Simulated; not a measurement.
# Mo2C: the cost of one run

Program: an electronic-structure code. Level of theory: DFT PBE+D3(BJ), scalar-relativistic, plane waves, PAW. These are calculated values, not measurements.

19 further runs of the same task are left out: 19 set aside as unsound or not needed.

## Step 1: The starting structure

The structure is trigonal, space group P-3m1 (No. 164). The conventional cell has a = 2.884 Å, b = 2.884 Å, c = 30.000 Å, α = 90.00°, β = 90.00°, γ = 120.00°. Mo (site symmetry 3m) is surrounded by 3 C at 2.10 Å. C (site symmetry -3m) has 6 Mo at 2.10 Å as nearest neighbours.

Structure file:

```
Mo C
1.0
     2.88373    0.00000    0.00000
    -1.44186    2.49738    0.00000
     0.00000    0.00000   30.00000
Mo C
2 1
Direct
  0.33333 0.66667 0.54248
  0.66667 0.33333 0.45752
  0.00000 0.00000 0.50000
```

This sheet was relaxed beforehand with the same method; its gap on the mesh is none (metal).

## Step 2: The grid

Atoms count from 1 in the order of the input.

The lattice constant and the thickness of a sheet are varied, nothing relaxed.

- lattice constant a of the sheet (both vectors scaled alike): 7 values from 2.653 to 3.114 Å
- thickness: height of Mo1 above Mo2, all heights scaled alike: 7 values from 2.284 to 2.814 Å

Nothing else is relaxed. Points are written as (first, second).

## Step 3: The run at (3.114 Å, 2.814 Å)

The sheet is isolated along c: the input cuts the Coulomb interaction between periodic copies.

Input file input.yaml:

```yaml
crystal:
  lattice:
    - [3.114, 0.0, 0.0]
    - [-1.557, 2.6968031074, 0.0]
    - [0.0, 0.0, 30.0]
  atoms:
    - { symbol: Mo, position: [0.3333333333, 0.6666666667, 0.5469] }
    - { symbol: Mo, position: [0.6666666667, 0.3333333333, 0.4531] }
    - { symbol: C, position: [0.0, 0.0, 0.5] }
  periodic: [true, true, false]
basis:
  ecutwfc: 420
kpoints:
  mp_grid: { grid: [18, 18, 1] }
hamiltonian:
  xc: pbe
  dispersion: d3bj
scf:
  occupations: { method: gaussian, width: 0.1 }
output:
  forces: true
  stress: true
  eigenvalues: true
```

Run with:

```
$ dft run input.yaml --threads 1 --pin off --max-ram 3072MiB --backend cpu --events-out ev --progress --plain --runs-dir out
```

What time and memory should one allow on 1 thread of Intel Xeon Platinum 8124M at 3.00GHz (Skylake/Cascade Lake), shared host?

About 8.9 s, with a peak of 0.54 GiB.
